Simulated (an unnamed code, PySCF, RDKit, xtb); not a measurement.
**C6H9FO: which of the isomers drawn lies lowest?**

Which of a sample of isomers of C6H9FO is the most stable in the gas at 298.15 K, and what are its properties? The sample is small against all isomers, and the most stable one of this formula need not be in it.

The funnel: GFN2-xTB relaxations, single points with a density functional, relaxations at r2SCAN-D4/def2-SVP, harmonic vibrations (at GFN2-xTB), and a last energy at a higher level. All values are calculated.

## (1) Possible bonding patterns

Isomers were taken from a list of plausible structures; this is a sample, not all of them. That gives 14 candidates.

```csv
label,SMILES,spin
c146,C[C@@H]1CC[C@H](F)C1=O,singlet
c229,C#CC[C@H](F)OCC,singlet
c233,COC1=CC[C@H](F)C1,singlet
c308,C=CC[C@]1(F)CCO1,singlet
c388,F[C@@H]1CO[C@@H]1C1CC1,singlet
c398,C=C(F)C(=C)COC,singlet
c399,F[C@@H]1COC12CCC2,singlet
c401,COC/C=C/C=C\F,singlet
c467,CC(OCF)=C1CC1,singlet
c482,CO[C@]1(CF)[C@@H]2C[C@@H]21,singlet
c556,C[C@]1(F)CC=COC1,singlet
c660,CC[C@]1(F)CCC1=O,singlet
c669,C[C@@H]1C=C(F)O[C@@H]1C,singlet
c851,CC1=C(CF)OCC1,singlet
```

Candidates are built by distance geometry, with a force field where one applies, in up to four conformers (letters a to d).

Q: Predict the outcome of this search (final energies at CCSD(T)/def2-SVP + MP2/def2-TZVPP - MP2/def2-SVP).

| quantity | value |
| --- | --- |
| lowest structure found | C[C@@H]1CC[C@H](F)C1=O, singlet |
| next finalist | C[C@]1(F)CC=COC1, singlet, 10.3 kcal/mol higher in G |
| share at equilibrium, among the finalists | 100.0 % |
| dipole moment (PBE0/def2-SVPD) | 3.71 D |
| HOMO energy (PBE0/def2-SVPD) | -7.35 eV |
| LUMO energy (PBE0/def2-SVPD) | -1.30 eV |
| HOMO–LUMO gap (PBE0/def2-SVPD) | 6.05 eV |
| lowest excitation (TD-PBE0/def2-SVPD) | 3.89 eV (f = 0.000) |
| strongest of the states computed, same level | 7.63 eV (f = 0.020) |
| lowest triplet excitation, same level, Tamm-Dancoff | 3.30 eV |
| vertical ionisation energy | 9.40 eV |
| vertical electron affinity | -0.56 eV (unbound: the value depends on the basis) |
| vertical triplet less singlet | +3.28 eV |

The lowest structure found is `C[C@@H]1CC[C@H](F)C1=O`. The margin of 10.3 kcal/mol over the next finalist is beyond the usual error of the last level; it says nothing of structures that weren't ranked. GFN2-xTB, HF/STO-3G, r2SCAN-D4/def2-SVP, r2SCAN-D4/def2-SVP, relaxed, HF/def2-SVP and MP2/def2-SVP already put its bonding pattern lowest among the structures in one piece. 3 minima inside the window were never screened. Lowest found is not proven lowest: the search is finite, and each finalist counts with one conformer. Only 14 drawn patterns were tried, so whole families of isomers are missing, and the result ranks this sample alone.
